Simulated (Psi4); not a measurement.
# SiCl3 (SMILES Cl[Si](Cl)Cl) at UPBE/cc-pVQZ (density fitting, sweep point 6)

Aim: the vertical ionisation energy of SiCl3 at UPBE/cc-pVQZ (density fitting, sweep point 6), from 2 runs. 

Program for the calculation: Psi4 1.11.

## Step 1: The molecule

The species is SiCl3 (4 atoms), meant as a doublet with charge 0. As SMILES, `Cl[Si](Cl)Cl`. The coordinates come from a PBE0-D4/def2-TZVP relaxation.

Bond lengths: Cl1–Si2 2.043 Å, Si2–Cl3 2.043 Å, Si2–Cl4 2.043 Å. Angles: Cl1–Si2–Cl3 109.4°, Cl1–Si2–Cl4 109.4°, Cl3–Si2–Cl4 109.5°.

## Step 2: A single-point energy at UPBE/cc-pVQZ (density fitting, sweep point 6)

cl3si.inp reads:

```
memory 1600 mb

molecule system {
  0 2
  Cl    -2.88145439    -1.11796198     1.94660688
  Si     0.21939720     0.73585935     0.58694893
  Cl     3.20251886    -1.70793447     0.41385002
  Cl    -0.54046167     2.08984812    -2.94740584
  units bohr
  symmetry c1
}

set reference uks
set puream true
set scf_type df
set dft_radial_points 99
set dft_spherical_points 590
set maxiter 100

E = energy("pbe/cc-pVQZ")
print_variables()
```

Run with:

```console
psi4 cl3si.inp cl3si.out -n 1
```

cl3si.out:

```text
[...]
  Running in c1 symmetry.
[...]
  Nuclear repulsion =  322.527487457441566
[...]
  Multiplicity = 2
[...]
  Nalpha       = 33
  Nbeta        = 32
[...]
    Number of basis functions: 236
[...]
   @DF-UKS iter   1: -1669.47780575111551    1.09082e-01   2.15130e-03 ADIIS/DIIS
[...]
   @DF-UKS iter   8: -1669.58226321060852   -9.12444e-08   2.72782e-07 DIIS
[...]
   @S^2 Observed:                7.519682269E-01
[...]
    Orbital Energies [Eh]
    ---------------------
    Alpha Occupied:
       1A   -100.723246     2A   -100.723246     3A   -100.723239
       4A    -65.553307     5A     -9.207404     6A     -9.207402
       7A     -9.207397     8A     -7.030487     9A     -7.030485
      10A     -7.030480    11A     -7.024291    12A     -7.024288
      13A     -7.024284    14A     -7.023628    15A     -7.023628
      16A     -7.023623    17A     -5.161402    18A     -3.574890
      19A     -3.573729    20A     -3.573728    21A     -0.804173
      22A     -0.771713    23A     -0.771704    24A     -0.495551
      25A     -0.399026    26A     -0.399013    27A     -0.359369
      28A     -0.330248    29A     -0.330231    30A     -0.311275
      31A     -0.311261    32A     -0.297302    33A     -0.217125
[...]
  @DF-UKS Final Energy: -1669.58226321060852
   => Energetics <=
    Nuclear Repulsion Energy =            322.5274874574415662
    One-Electron Energy =               -2949.7820599555816443
    Two-Electron Energy =                1062.6049153106450831
    DFT Exchange-Correlation Energy =    -104.9326060231135500
    Empirical Dispersion Energy =           0.0000000000000000
    VV10 Nonlocal Energy =                  0.0000000000000000
    Total Energy =                      -1669.5822632106085166
  UHF NO Occupations:
  HONO-2 :   31  A 1.9998513
  HONO-1 :   32  A 1.9993858
[...]
 Multipole Moments:
 ------------------------------------------------------------------------------------
     Multipole            Electronic (a.u.)      Nuclear  (a.u.)        Total (a.u.)
 ------------------------------------------------------------------------------------
 L = 1.  Multiply by 2.5417464519 to convert [e a0] to [Debye]
 Dipole X            :         -0.0495974            0.0921694            0.0425720
 Dipole Y            :         -0.1665256            0.3091565            0.1426310
 Dipole Z            :         -0.1327733            0.2465790            0.1138057
 Magnitude           :                                                    0.1873705
[...]
```

It took 50 s on 1 thread of Intel Xeon Platinum 8259CL at 2.50GHz (Skylake/Cascade Lake), shared host; peak memory 1.1 GiB.

## Step 3: The singlet cation

calc.in reads:

```
memory 1600 MB

molecule geom {
  1 1
  Cl    -2.88145439    -1.11796198     1.94660688
  Si     0.21939720     0.73585935     0.58694893
  Cl     3.20251886    -1.70793447     0.41385002
  Cl    -0.54046167     2.08984812    -2.94740584
  units au
  symmetry c1
}

set basis cc-pVQZ
set reference rks
set puream true
set scf_type df
set dft_radial_points 99
set dft_spherical_points 590

result, w = energy('pbe', return_wfn=True)
```

Run with:

```console
psi4 calc.in calc.out -n 1
```

calc.out:

```text
[...]
  Running in c1 symmetry.
[...]
  Nuclear repulsion =  322.527487457441566
[...]
  Multiplicity = 1
[...]
  Nalpha       = 32
  Nbeta        = 32
[...]
    Number of basis functions: 236
[...]
   @DF-RKS iter   1: -1669.19810047993610    3.88787e-01   1.71952e-03 ADIIS/DIIS
[...]
   @DF-RKS iter   8: -1669.25457421919850   -1.20972e-07   2.62949e-07 DIIS
[...]
    Orbital Energies [Eh]
    ---------------------
    Doubly Occupied:
       1A   -100.953530     2A   -100.953510     3A   -100.953478
       4A    -65.825274     5A     -9.434777     6A     -9.434761
       7A     -9.434733     8A     -7.259534     9A     -7.259517
      10A     -7.259488    11A     -7.251576    12A     -7.251560
      13A     -7.251533    14A     -7.249921    15A     -7.249904
      16A     -7.249877    17A     -5.427906    18A     -3.844331
      19A     -3.838747    20A     -3.838745    21A     -1.021255
      22A     -0.987044    23A     -0.987022    24A     -0.714091
      25A     -0.613860    26A     -0.613838    27A     -0.570697
      28A     -0.539112    29A     -0.539098    30A     -0.519371
      31A     -0.519350    32A     -0.504616
[...]
  @DF-RKS Final Energy: -1669.25457421919850
   => Energetics <=
    Nuclear Repulsion Energy =            322.5274874574415662
    One-Electron Energy =               -2934.8834213489053582
    Two-Electron Energy =                1047.6841552068312922
    DFT Exchange-Correlation Energy =    -104.5827955345660172
    Empirical Dispersion Energy =           0.0000000000000000
    VV10 Nonlocal Energy =                  0.0000000000000000
    Total Energy =                      -1669.2545742191985028
[...]
 Multipole Moments:
 ------------------------------------------------------------------------------------
     Multipole            Electronic (a.u.)      Nuclear  (a.u.)        Total (a.u.)
 ------------------------------------------------------------------------------------
 L = 1.  Multiply by 2.5417464519 to convert [e a0] to [Debye]
 Dipole X            :          0.0659863            0.0921694            0.1581557
 Dipole Y            :          0.2214905            0.3091565            0.5306471
 Dipole Z            :          0.1769699            0.2465790            0.4235489
 Magnitude           :                                                    0.6971321
[...]
```

Run time: 35 s. Hardware: 1 thread of Intel Xeon Platinum 8259CL at 2.50GHz (Skylake/Cascade Lake), shared host; peak memory 1.1 GiB.

## Step 4: Outcome

At UPBE/cc-pVQZ (density fitting, sweep point 6):

| quantity | value |
| --- | --- |
| doublet SiCl3: total energy | -1669.58226 Eh |
| doublet SiCl3: dipole moment | 0.48 D |
| doublet SiCl3: HOMO energy (highest over α and β) | -5.91 eV |
| doublet SiCl3: LUMO energy (lowest over α and β) | -4.34 eV |
| doublet SiCl3: ⟨S²⟩ | 0.752 |
| singlet cation: total energy | -1669.25457 Eh |
| singlet cation: HOMO energy | -13.73 eV |
| singlet cation: LUMO energy | -11.77 eV |
| singlet cation: HOMO–LUMO gap | 1.96 eV |
| vertical ionisation energy (to the singlet cation) | 8.917 eV |

What this shows: The vertical ionisation energy comes to 8.92 eV (860 kJ/mol). Only the singlet of the ionised species was computed; a triplet could lie lower.
